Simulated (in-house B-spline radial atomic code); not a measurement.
# No⁷⁴⁺: binding energies from hole states

How much more does a second hole in No⁷⁴⁺ cost because of the first?

Program: in-house B-spline radial atomic code version 1. Level of theory: Dirac-Hartree-Fock, average of configuration, Fermi nucleus, basis-set limit. These are calculated values, not measurements, unless marked.

### 1 What is computed

```
element       : nobelium (Z = 102)
charge        : +74
electrons     : 28
configuration : [Ar] 3d10
Hamiltonian   : Dirac-Coulomb
nucleus       : Fermi, rms radius 5.899 fm
```

The outer shells:

[Ar] 3d10
```
[Ar] core
3d [↑↓][↑↓][↑↓][↑↓][↑↓]
```

The run's settings:

```ini
Z = 102
electrons = 28.0
configuration = [Ar] 3d10
hamiltonian = dirac
method = hf
spin_polarised = False
nucleus = fermi
rms_radius = 5.8989240695087215
mass_number = 259
atomic_mass = 259.100998364
speed_of_light = 137.035999084
```

This reference run was done before. Its total energy is -31340.456238 hartree, and its levels are (the highest eight at most):

| orbital | occupation | energy (eV) | <r> (bohr) |
| --- | --- | --- | --- |
| 2s1/2 | 2 | -34658.0 | 0.04770 |
| 2p1/2 | 2 | -33726.7 | 0.03799 |
| 2p3/2 | 4 | -27192.5 | 0.04956 |
| 3s1/2 | 2 | -12650.2 | 0.1228 |
| 3p1/2 | 2 | -12239.1 | 0.1145 |
| 3p3/2 | 4 | -10605.2 | 0.1333 |
| 3d3/2 | 4 | -10004.1 | 0.1141 |
| 3d5/2 | 6 | -9691.01 | 0.1196 |

Single holes known from earlier runs (ΔSCF): 1s 155664.0 eV, 2s 34636.0 eV, 2p1/2 33699.1 eV, 2p3/2 27172.0 eV, 3s 12646.8 eV.

### 2 The 1s and 2s holes

Settings: those of step 1 with these lines changed.

```diff
@@ -1,4 +1,4 @@
 Z = 102
-electrons = 28.0
-configuration = [Ar] 3d10
+electrons = 26.0
+configuration = 1s1 2s1 2p6 3s2 3p6 3d10
 hamiltonian = dirac
```

Main fields of the result record, rounded:

```text
status: converged
iterations: 14
energy [hartree]: {"total": -24324.6740093, "kinetic": 31634.6949581, "nuclear": -59078.2683365, "coulomb": 3356.92283819, "exact_exchange": -238.023469133}
breit [hartree]: {"gaunt": 24.36604, "retardation": -3.283732, "frequency_dependence": -0.716037}
qed [hartree]: {"self_energy": 30.0286, "uehling": -8.670523, "wichmann_kroll": 0.5162201}
recoil [hartree]: 0.03289958
total_with_corrections [hartree]: -24282.4005414
orbitals [hartree, bohr; first row names the columns]:
  - ["name", "occ", "eps", "<r>"]
  - ["1s1/2", 1.0, -5521.1589, 0.011359]
  - ["2s1/2", 1.0, -1624.4558, 0.047483]
  - ["2p1/2", 2.0, -1288.5724, 0.037305]
  - ["2p3/2", 4.0, -1037.1333, 0.048845]
  - ["3s1/2", 2.0, -484.05614, 0.12078]
  - ["3p1/2", 2.0, -471.4377, 0.11199]
  - ["3p3/2", 4.0, -407.86411, 0.13072]
  - ["3d3/2", 4.0, -386.69201, 0.1114]
  - ["3d5/2", 6.0, -374.21167, 0.1169]
sum_r [bohr^k]: {"-1": 579.388, "1": 2.464278, "2": 0.3135496}
energy_minus_base [hartree]: 7015.78223
energy_minus_base_with_corrections [hartree]: 6970.86118
```

It took 0.44 s on 1 thread, shared host.

energy_minus_base is the energy less that of the reference run.

### 3 The 2p3/2 and 2p1/2 holes

In configurations, a minus sign after the shell means j = l − 1/2 and a plus sign j = l + 1/2; the count of electrons follows.

Settings: those of step 2 with these lines changed.

```diff
@@ -2,3 +2,3 @@
 electrons = 26.0
-configuration = 1s1 2s1 2p6 3s2 3p6 3d10
+configuration = 1s2 2s2 2p-1 2p+3 3s2 3p6 3d10
 hamiltonian = dirac
```

From the record:

```text
status: converged
iterations: 7
energy [hartree]: {"total": -29085.3176516, "kinetic": 39063.42101, "nuclear": -71366.0930026, "coulomb": 3518.87293651, "exact_exchange": -301.51859559}
breit [hartree]: {"gaunt": 46.13781, "retardation": -4.339518, "frequency_dependence": -1.279064}
qed [hartree]: {"self_energy": 52.3038, "uehling": -15.65675, "wichmann_kroll": 0.9221547}
recoil [hartree]: 0.04155593
total_with_corrections [hartree]: -29007.1876714
orbitals [hartree, bohr; first row names the columns]:
  - ["name", "occ", "eps", "<r>"]
  - ["1s1/2", 2.0, -5776.461, 0.011602]
  - ["2s1/2", 2.0, -1306.7087, 0.047378]
  - ["2p1/2", 1.0, -1280.0674, 0.037775]
  - ["2p3/2", 3.0, -1033.9222, 0.049203]
  - ["3s1/2", 2.0, -482.97149, 0.12118]
  - ["3p1/2", 2.0, -468.8327, 0.1125]
  - ["3p3/2", 4.0, -406.79766, 0.13093]
  - ["3d3/2", 4.0, -386.28373, 0.11161]
  - ["3d5/2", 6.0, -373.97601, 0.11704]
sum_r [bohr^k]: {"-1": 700.0136, "1": 2.443069, "2": 0.3131867}
energy_minus_base [hartree]: 2255.13859
energy_minus_base_with_corrections [hartree]: 2246.07405
```

It took 0.26 s on 1 thread, shared host.

### 4 The 2p3/2 and 3s holes

Settings: those of step 3 with these lines changed.

```diff
@@ -2,3 +2,3 @@
 electrons = 26.0
-configuration = 1s2 2s2 2p-1 2p+3 3s2 3p6 3d10
+configuration = 1s2 2s2 2p-2 2p+3 3s1 3p6 3d10
 hamiltonian = dirac
```

From the record:

```text
status: converged
iterations: 8
energy [hartree]: {"total": -29868.3553157, "kinetic": 40408.4516014, "nuclear": -73636.9594456, "coulomb": 3678.46660222, "exact_exchange": -318.314073623}
breit [hartree]: {"gaunt": 51.42522, "retardation": -4.816652, "frequency_dependence": -1.257195}
qed [hartree]: {"self_energy": 51.97109, "uehling": -15.58185, "wichmann_kroll": 0.9219719}
recoil [hartree]: 0.03837701
total_with_corrections [hartree]: -29785.6543463
orbitals [hartree, bohr; first row names the columns]:
  - ["name", "occ", "eps", "<r>"]
  - ["1s1/2", 2.0, -5755.691, 0.011612]
  - ["2s1/2", 2.0, -1297.5449, 0.04757]
  - ["2p1/2", 2.0, -1266.8274, 0.037816]
  - ["2p3/2", 3.0, -1024.4636, 0.049456]
  - ["3s1/2", 1.0, -480.81292, 0.12166]
  - ["3p1/2", 2.0, -465.85895, 0.11315]
  - ["3p3/2", 4.0, -404.03087, 0.13168]
  - ["3d3/2", 4.0, -383.95639, 0.11231]
  - ["3d5/2", 6.0, -371.70089, 0.11779]
sum_r [bohr^k]: {"-1": 722.2733, "1": 2.37303, "2": 0.3014832}
energy_minus_base [hartree]: 1472.10092
energy_minus_base_with_corrections [hartree]: 1467.60737
```

Wall time 0.28 s (1 thread, shared host).

### 5 The 2s and 2s holes

Settings: those of step 4 with these lines changed.

```diff
@@ -2,3 +2,3 @@
 electrons = 26.0
-configuration = 1s2 2s2 2p-2 2p+3 3s1 3p6 3d10
+configuration = 1s2 2p6 3s2 3p6 3d10
 hamiltonian = dirac
```

From the record:

```text
status: converged
iterations: 7
energy [hartree]: {"total": -28777.1523875, "kinetic": 37964.5024308, "nuclear": -69989.5902174, "coulomb": 3560.0905906, "exact_exchange": -312.155191483}
breit [hartree]: {"gaunt": 48.92717, "retardation": -4.761511, "frequency_dependence": -1.709343}
qed [hartree]: {"self_energy": 46.21208, "uehling": -13.69022, "wichmann_kroll": 0.8175275}
recoil [hartree]: 0.03436829
total_with_corrections [hartree]: -28701.3223156
orbitals [hartree, bohr; first row names the columns]:
  - ["name", "occ", "eps", "<r>"]
  - ["1s1/2", 2.0, -5771.3443, 0.011611]
  - ["2p1/2", 2.0, -1274.8243, 0.037663]
  - ["2p3/2", 4.0, -1030.0025, 0.049128]
  - ["3s1/2", 2.0, -482.06446, 0.12132]
  - ["3p1/2", 2.0, -468.93159, 0.11261]
  - ["3p3/2", 4.0, -406.56307, 0.13114]
  - ["3d3/2", 4.0, -386.27072, 0.11163]
  - ["3d5/2", 6.0, -373.92375, 0.11708]
sum_r [bohr^k]: {"-1": 686.4695, "1": 2.436463, "2": 0.3128036}
energy_minus_base [hartree]: 2563.30385
energy_minus_base_with_corrections [hartree]: 2551.9394
```

It took 0.25 s on 1 thread, shared host.

Radial density 4πr²n(r) and radial functions P(r) = rR(r):

| r (bohr) | 4πr²n | 3p3/2 | 3d5/2 |
| --- | --- | --- | --- |
| 0.000866 | 29.31 | 0.0139 | 0.0001 |
| 0.00121 | 43.21 | 0.0254 | 0.0002 |
| 0.00168 | 61.43 | 0.0456 | 0.0004 |
| 0.00233 | 84.05 | 0.0808 | 0.0011 |
| 0.00324 | 109.7 | 0.1421 | 0.0028 |
| 0.00451 | 134.2 | 0.2455 | 0.0071 |
| 0.00628 | 151.0 | 0.4131 | 0.0175 |
| 0.00874 | 154.3 | 0.6685 | 0.0423 |
| 0.0122 | 146.1 | 1.0274 | 0.0995 |
| 0.0169 | 140.0 | 1.4436 | 0.2205 |
| 0.0235 | 148.3 | 1.7988 | 0.4653 |
| 0.0327 | 158.0 | 1.8117 | 0.9083 |
| 0.0455 | 142.3 | 1.1217 | 1.5907 |
| 0.0633 | 127.8 | -0.4004 | 2.4044 |
| 0.0881 | 159.5 | -2.1896 | 2.9793 |
| 0.123 | 156.3 | -3.0374 | 2.8139 |
| 0.170 | 70.58 | -2.3236 | 1.8643 |
| 0.237 | 10.32 | -0.9492 | 0.7382 |
| 0.330 | 0.3442 | -0.1767 | 0.1446 |
| 0.459 | 0.001567 | -0.0115 | 0.0107 |

Clear maxima of the radial density (full grid of the record): 0.0074, 0.033, 0.10 bohr.

X-ray form factor of the spherical density:

| sinθ/λ (1/Å) | f (electrons) |
| --- | --- |
| 0 | 26.000 |
| 0.1 | 25.977 |
| 0.2 | 25.908 |
| 0.3 | 25.794 |
| 0.4 | 25.634 |
| 0.6 | 25.187 |
| 0.8 | 24.577 |
| 1 | 23.821 |
| 1.4 | 21.949 |
| 1.8 | 19.748 |
| 2.5 | 15.651 |
| 4 | 8.681 |
| 6 | 5.011 |

### 6 The 1s and 1s holes

Settings: those of step 5 with these lines changed.

```diff
@@ -2,3 +2,3 @@
 electrons = 26.0
-configuration = 1s2 2p6 3s2 3p6 3d10
+configuration = 2s2 2p6 3s2 3p6 3d10
 hamiltonian = dirac
```

From the record:

```text
status: converged
iterations: 7
energy [hartree]: {"total": -19820.2554757, "kinetic": 25213.5255066, "nuclear": -48074.9302913, "coulomb": 3307.37767588, "exact_exchange": -266.228366855}
breit [hartree]: {"gaunt": 16.72249, "retardation": -1.49585, "frequency_dependence": -0.1018214}
qed [hartree]: {"self_energy": 14.02968, "uehling": -3.564005, "wichmann_kroll": 0.2102251}
recoil [hartree]: 0.03156843
total_with_corrections [hartree]: -19794.4231827
orbitals [hartree, bohr; first row names the columns]:
  - ["name", "occ", "eps", "<r>"]
  - ["2s1/2", 2.0, -1322.4083, 0.046919]
  - ["2p1/2", 2.0, -1302.5042, 0.036951]
  - ["2p3/2", 4.0, -1044.3045, 0.048564]
  - ["3s1/2", 2.0, -486.0274, 0.12044]
  - ["3p1/2", 2.0, -473.96252, 0.11138]
  - ["3p3/2", 4.0, -409.16555, 0.1303]
  - ["3d3/2", 4.0, -387.11102, 0.11118]
  - ["3d5/2", 6.0, -374.49619, 0.11673]
sum_r [bohr^k]: {"-1": 471.4023, "1": 2.49191, "2": 0.3142795}
energy_minus_base [hartree]: 11520.2008
energy_minus_base_with_corrections [hartree]: 11458.8385
```

Run time: 0.22 s. Hardware: 1 thread, shared host.

### 7 Results

| two holes | ΔSCF (eV) | less the two single holes (eV) |
| --- | --- | --- |
| 1s and 2s | 190909.2 | 609.16 |
| 2p3/2 and 2p1/2 | 61365.4 | 494.33 |
| 2p3/2 and 3s | 40057.9 | 239.10 |
| 2s and 2s | 69751.1 | 478.99 |
| 1s and 1s | 313480.6 | 2152.70 |

What this shows: Two holes cost more than the sum of each, because the second electron leaves a more charged ion. The excess runs from 239.1 eV (2p3/2 and 3s) to 2152.7 eV (1s and 1s); it tends to be largest where both holes are compact. Two partly filled shells share a symmetry and can mix in the average, which may lower the energy, in these hole states: 1s and 2s. Values are for the free ion, measured from the vacuum level.
